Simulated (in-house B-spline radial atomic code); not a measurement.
# Og¹¹⁵⁺: RPA and G0W0 on different mean-field starts

Aim: see how far the highest quasi-particle level and the RPA correlation energy of Og¹¹⁵⁺ depend on the orbitals that they are built on.

The numbers are computed with an in-house B-spline radial atomic code, version 1 (RPA, second order, AC-SOSEX and G0W0 (contour deformation) on a non-relativistic mean field, all electrons; no spin-orbit coupling, Breit or QED terms), except any that are marked as measured or tabulated.

## (1) The atom as given

```
element               : oganesson (Z = 118)
charge                : +115
electrons             : 3
configuration         : [He] 2s1 (taken from the isoelectronic series)
next ion, run as well : 1s2
Hamiltonian           : non-relativistic, point nucleus
starts                : Hartree-Fock, PBE, PBEsol
```

The outer shells:

Og115+
```
[He] core
2s [↑ ]
```

## (2) The run with the Hartree-Fock start

Settings, as recorded:

```ini
Z = 118
electrons = 3.0
configuration = [He] 2s1
hamiltonian = nr
method = hf
lmax = 9
spin_polarised = True
box_radius = 1.13
intervals = 46
```

On the command line:

```bash
> python run_gw.py task.json out
```

The settings of every run stand in task.json; they run in order.

The program writes no log. Results of the run, from its result record (rounded, main fields):

```text
status: converged
energies [hartree]:
  mean_field: -15544.16414
  exx_total: -15544.16414
  exchange: -84.83619773
  rpa: -0.43797949
  rpa_summed: -0.43782339
  direct_second_order: -0.48516209
  second_order_exchange: 0.43214596
  sosex: 0.38532637
rpa_by_multipole [hartree]: [-0.0288599, -0.391072, -0.0122289, -0.00328485, -0.00122658, -0.000554971, -0.000284764, -0.000159446, -9.46003e-05, -5.77819e-05]
polarisability [bohr^3: independent particles, RPA]: [5.71209e-05, 4.43512e-05]
gap [hartree]: 23.68461
levels [hartree]:
  - {"name": "2s up", "occ": 1, "e": -1693.804, "sx": -20.09503, "vxc": -20.09503, "sc": -0.6240591, "z": 0.988232, "qp": -1694.428, "tail": -9.827274e-05}
  - {"name": "1s down", "occ": 1, "e": -6863.916, "sx": -73.50805, "vxc": -73.50805, "sc": 0.07680901, "z": 0.9999231, "qp": -6863.839, "tail": -0.0001230684}
  - {"name": "1s up", "occ": 1, "e": -6866.464, "sx": -76.06931, "vxc": -76.06931, "sc": 0.4471744, "z": 0.9807242, "qp": -6866.017, "tail": -0.0001203306}
  - {"name": "2s down", "occ": 0, "e": -1676.254, "sx": -2.524945, "vxc": -2.524945, "sc": -0.869612, "z": 0.9781647, "qp": -1677.124, "tail": -9.797631e-05}
ion_energies [hartree]:
  mean_field: -13850.36101
  exx_total: -13850.36101
  exchange: -73.52796668
  rpa: -0.092732347
  rpa_summed: -0.092630897
  direct_second_order: -0.092932806
  second_order_exchange: 0.046467013
  sosex: 0.046367174
```

Wall time 1.7 s (1 thread, shared host).

In the record, exx_total is the Hartree-Fock functional on the start's orbitals, rpa_summed the RPA energy up to lmax and rpa the same with the tail beyond it, gap the smallest same-spin excitation energy of the start. For a level, e is the start's value, sx and sc the exchange and correlation self-energies, vxc the start's own term, z the quasi-particle weight, and qp = e + sx − vxc + sc + tail. Deeper levels of weight under 0.85 meet poles of the self-energy and are not shown.

The 2s↑ level moves from -46090.7 to -46107.7 eV (weight 0.99).

The largest part of the RPA energy comes from multipole 1 (89 % of the sum).

## (3) The run with the PBE start

Changes to the settings of step 2:

```diff
@@ -4,3 +4,3 @@
 hamiltonian = nr
-method = hf
+method = pbe,pbe
 lmax = 9
```

From the record:

```text
status: converged
energies [hartree]:
  mean_field: -15543.03226
  exx_total: -15544.16197
  exchange: -84.82410294
  rpa: -0.86976961
  rpa_summed: -0.86961339
  direct_second_order: -1.1578159
  second_order_exchange: 1.1045459
  sosex: 0.81721658
rpa_by_multipole [hartree]: [-0.0290166, -0.822635, -0.0122872, -0.00329294, -0.00122856, -0.000555673, -0.00028508, -0.000159613, -9.46893e-05, -5.78266e-05]
polarisability [bohr^3: independent particles, RPA]: [0.00015799, 8.73728e-05]
gap [hartree]: 8.458317
levels [hartree]:
  - {"name": "2s up", "occ": 1, "e": -1687.361, "sx": -20.11068, "vxc": -13.66669, "sc": -0.9778405, "z": 0.9658697, "qp": -1694.783, "tail": -9.57393e-05}
  - {"name": "1s down", "occ": 1, "e": -6836.314, "sx": -73.49532, "vxc": -45.89129, "sc": 0.08032249, "z": 0.9999183, "qp": -6863.838, "tail": -0.0001207228}
  - {"name": "1s up", "occ": 1, "e": -6837.579, "sx": -76.0422, "vxc": -47.15686, "sc": -0.1919566, "z": 0.9867749, "qp": -6866.657, "tail": -0.0001192043}
  - {"name": "2s down", "occ": 0, "e": -1681.476, "sx": -2.549839, "vxc": -7.786927, "sc": -1.756276, "z": 0.8987235, "qp": -1677.995, "tail": -0.000422391}
ion_energies [hartree]:
  mean_field: -13848.87541
  exx_total: -13850.35945
  exchange: -73.51526978
  rpa: -0.093126735
  rpa_summed: -0.093025295
  direct_second_order: -0.093329286
  second_order_exchange: 0.046665265
  sosex: 0.04656437
```

Run time: 1.2 s. Hardware: 1 thread, shared host.

The 2s↑ level moves from -45915.4 to -46117.4 eV (weight 0.97).

## (4) The run with the PBEsol start

Changes to the settings of step 3:

```diff
@@ -4,3 +4,3 @@
 hamiltonian = nr
-method = pbe,pbe
+method = pbesol
 lmax = 9
```

From the record:

```text
status: converged
energies [hartree]:
  mean_field: -15539.47826
  exx_total: -15544.16193
  exchange: -84.81530607
  rpa: -0.86638902
  rpa_summed: -0.86623278
  direct_second_order: -1.1515708
  second_order_exchange: 1.0983018
  sosex: 0.81383416
rpa_by_multipole [hartree]: [-0.0290132, -0.819257, -0.0122876, -0.00329306, -0.0012286, -0.000555697, -0.000285094, -0.000159622, -9.4695e-05, -5.78308e-05]
polarisability [bohr^3: independent particles, RPA]: [0.000157108, 8.71152e-05]
gap [hartree]: 8.508146
levels [hartree]:
  - {"name": "2s up", "occ": 1, "e": -1687.031, "sx": -20.10859, "vxc": -13.33435, "sc": -0.9644337, "z": 0.9668206, "qp": -1694.77, "tail": -9.583062e-05}
  - {"name": "1s down", "occ": 1, "e": -6834.869, "sx": -73.48797, "vxc": -44.43328, "sc": 0.08041644, "z": 0.9999181, "qp": -6863.844, "tail": -0.0001206532}
  - {"name": "1s up", "occ": 1, "e": -6836.094, "sx": -76.03406, "vxc": -45.65757, "sc": -0.1747176, "z": 0.9882444, "qp": -6866.645, "tail": -0.0001192834}
  - {"name": "2s down", "occ": 0, "e": -1681.06, "sx": -2.548168, "vxc": -7.3652, "sc": -1.700754, "z": 0.904637, "qp": -1677.944, "tail": -0.0003307507}
ion_energies [hartree]:
  mean_field: -13845.77157
  exx_total: -13850.35942
  exchange: -73.50793515
  rpa: -0.093125511
  rpa_summed: -0.093024064
  direct_second_order: -0.093328071
  second_order_exchange: 0.046664658
  sosex: 0.046563758
```

Wall time 1 s (1 thread, shared host).

Highest level 2s↑: -45906.5 eV in the start, -46117.0 eV after G0W0, weight 0.97.

## (5) All runs in one table

```
       start  level  mean field (eV)  G0W0 (eV)  weight  RPA (hartree)  RPA+SOSEX (hartree)  α, direct RPA (bohr³)   time
Hartree-Fock    2s↑         -46090.7   -46107.7   0.988       -0.43798             -0.05265              4.435e-05  1.7 s
         PBE    2s↑         -45915.4   -46117.4   0.966       -0.86977             -0.05255              8.737e-05  1.2 s
      PBEsol    2s↑         -45906.5   -46117.0   0.967       -0.86639             -0.05255              8.712e-05    1 s
```

Times are single runs on a shared host.

Energy to remove one electron as a difference of total energies (eV), each species on its own start:

| start | mean field | HF functional | RPA | RPA+SOSEX | second order |
| --- | --- | --- | --- | --- | --- |
| Hartree-Fock | 46091 | 46091 | 46100 | 46091 | 46091 |
| PBE | 46100 | 46091 | 46112 | 46091 | 46091 |
| PBEsol | 46088 | 46091 | 46112 | 46091 | 46091 |

## (6) Summary of results

| quantity | value |
| --- | --- |
| highest level, mean field (range over the runs) | -46090.7 to -45906.5 eV |
| highest level, G0W0 (range over the runs) | -46117.4 to -46107.7 eV |
| RPA correlation energy | -0.8698 to -0.4380 hartree |
| RPA+SOSEX | -0.0527 to -0.0526 hartree |

The starts spread the highest level over 184 eV; after G0W0 9.7 eV remain, 5.2 % of that. Starts without exact exchange bind the level too weakly, through self-interaction, and G0W0 pulls it down by 202 to 211 eV. The RPA energy is largest in size on PBE and smallest on Hartree-Fock, 50 % apart. For so heavy an element the non-relativistic levels are a model, not the real atom's.
